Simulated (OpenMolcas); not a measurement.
**F, step by step**

We compute a series of 9 runs (ROHF/def2-SVP, CASSCF(7,4)/def2-SVP, CASPT2(7,4)/def2-SVP, CASPT2[IPEA 0](7,4)/def2-SVP, SC-NEVPT2(7,4)/def2-SVP, PC-NEVPT2(7,4)/def2-SVP, MC-PDFT[tPBE](7,4)/def2-SVP, MC-PDFT[ftPBE](7,4)/def2-SVP, and more) of F. 

Program for the calculation: OpenMolcas 26.06.

88 further runs of the same task are left out: 88 set aside as unsound or not needed.

## Step 1: The energy at ROHF/def2-SVP (run 1)

File geom.xyz:

```xyz
1

F      0.000000     0.000000     0.000000
```

File step1.inp:

```
&GATEWAY
 BasLib=$CurrDir
 Coord=geom.xyz
 Basis=def2-SVP
 Group=NoSym

&SEWARD

&SCF
 UHF
 Spin=2
 PrOrbitals=1 2

&RASSCF
 FileOrb=$Project.UnaOrb
 Spin=2
 Nactel=1 0 0
 Inactive=4
 Ras2=1
 OutOrbitals=Canonical
 OrbListing=Nothing
```

The basis set def2-SVP is read from a file made from the Basis Set Exchange's data (not shown).

The run is started by

```sh
export MOLCAS_MEM=1860
pymolcas step1.inp > step1.log
```

The log of the run:

```text
--- Start Module: gateway ---
[...]
--- Stop Module: gateway /rc=_RC_ALL_IS_WELL_ ---
[...]
      Basis functions           14
[...]
--- Start Module: scf ---
[...]
       Convergence after   9 Iterations
[...]
::    Total SCF energy                                -99.2840512006
[...]
      Total spin, S                                     0.5012059072
[...]
--- Stop Module: scf /rc=_RC_ALL_IS_WELL_ ---
--- Start Module: rasscf ---
[...]
      Number of active orbitals                  1
[...]
      Spin quantum number                      0.5
[...]
      Active orbitals                            1
[...]
      Number of CSFs                             1
[...]
      Number of root(s) required                 1
[...]
      Convergence after  5 iterations
[...]
      printout of CI-coefficients larger than  0.05 for root  1
      energy=     -99.280473
      conf/sym  1     Coeff  Weight
             1  u   1.00000 1.00000
      Natural orbitals and occupation numbers for root  1
      sym 1:   1.000000
      ************************************************************************************************************************
      *                                                    Final results                                                     *
[...]
::    RASSCF root number  1 Total energy:    -99.28047308
[...]
      Total electronic charge=    9.000000
      Total            charge=   -0.000000
[...]
      Dipole Moment (debye):
      Origin of the operator (angstrom)=    0.0000    0.0000    0.0000
                   X=  2.6250E-17               Y=  3.7852E-16               Z= -1.5499E-16           Total=  4.0987E-16
      Quadrupole Moment (debye*angstrom):
[...]
--- Stop Module: rasscf /rc=_RC_ALL_IS_WELL_ ---
[...]
```

Wall time 2.9 s (1 thread of AMD EPYC 7R43 (Zen 3), shared host); peak memory 0.37 GiB.

## Step 2: The F atom: a single-point energy at CASSCF(7,4)/def2-SVP (run 2)

geom.xyz is that of step 1.

File step2.inp:

```
* F CASSCF

&GATEWAY
 BasLib=$CurrDir
 Coord=geom.xyz
 Basis=def2-SVP
 Group=NoSym

&SEWARD

&RASSCF
 FileOrb=$CurrDir/step1.RasOrb
 Spin=2
 Nactel=7 0 0
 Inactive=1
 Ras2=4
 OrbListing=Nothing
 OrbAppear=Compact
```

The basis set def2-SVP is read from a file made from the Basis Set Exchange's data (not shown).

Run the same way, it converges to -99.28047 Eh (log not shown).

Runs 3 to 8 aren't shown in full; the table further down has their settings and results.

## Step 3: The F atom: the energy at MRCI(7,4)/def2-SVP (run 9)

geom.xyz is that of step 2.

File step9.input:

```
* F MRCI

&gateway
  baslib
  $CurrDir
  coord
  geom.xyz
  basis
  def2-SVP
  group
  NoSym

&seward

&rasscf
  fileorb
  $CurrDir/step2.RasOrb
  spin
  2
  nactel
  7 0 0
  inactive
  1
  ras2
  4
  orblisting
  Nothing
  orbappear
  Compact

&motra
  lumorb
  frozen
  1

&guga
  electrons
  7
  spin
  2
  inactive
  0
  active
  4
  ciall
  1

&mrci
  sdci
```

The basis set def2-SVP is read from a file made from the Basis Set Exchange's data (not shown).

Run the same way, it converges to -99.43073 Eh (log not shown).

## Step 4: All runs side by side

```
run                         level   active rule  inactive  energy (Eh)  dipole moment (D) of the reference  wall time
  1                 ROHF/def2-SVP             –         –   -99.280473                                0.00      2.9 s
  2          CASSCF(7,4)/def2-SVP  full valence         1   -99.280473                                0.00      2.2 s
  3          CASPT2(7,4)/def2-SVP  full valence         1   -99.424959                                0.00      2.2 s
  4  CASPT2[IPEA 0](7,4)/def2-SVP  full valence         1   -99.426855                                0.00      2.2 s
  5       SC-NEVPT2(7,4)/def2-SVP  full valence         1   -99.406070                                0.00      2.2 s
  6       PC-NEVPT2(7,4)/def2-SVP  full valence         1   -99.406346                                0.00      2.2 s
  7   MC-PDFT[tPBE](7,4)/def2-SVP  full valence         1   -99.530356                                0.00      2.6 s
  8  MC-PDFT[ftPBE](7,4)/def2-SVP  full valence         1   -99.561189                                0.00      2.8 s
  9            MRCI(7,4)/def2-SVP  full valence         1   -99.430731                                0.00      2.7 s
```

## Step 5: Outcome

| quantity | value |
| --- | --- |
| F atom, run 9: total energy | -99.43073 Eh |
| F atom, run 9: dipole moment (CASSCF density) | 0.00 D |

In words: Below the ROHF energy at the same shape and in the same basis (def2-SVP): CASSCF(7,4) +0.0 mEh; CASPT2(7,4) -144.5 mEh; CASPT2[IPEA 0](7,4) -146.4 mEh; SC-NEVPT2(7,4) -125.6 mEh; PC-NEVPT2(7,4) -125.9 mEh; MRCI(7,4) -150.3 mEh. Active-space methods hold only the correlation inside their space unless a perturbation or CI step follows. All runs together took 22 s, the longest 2.9 s.
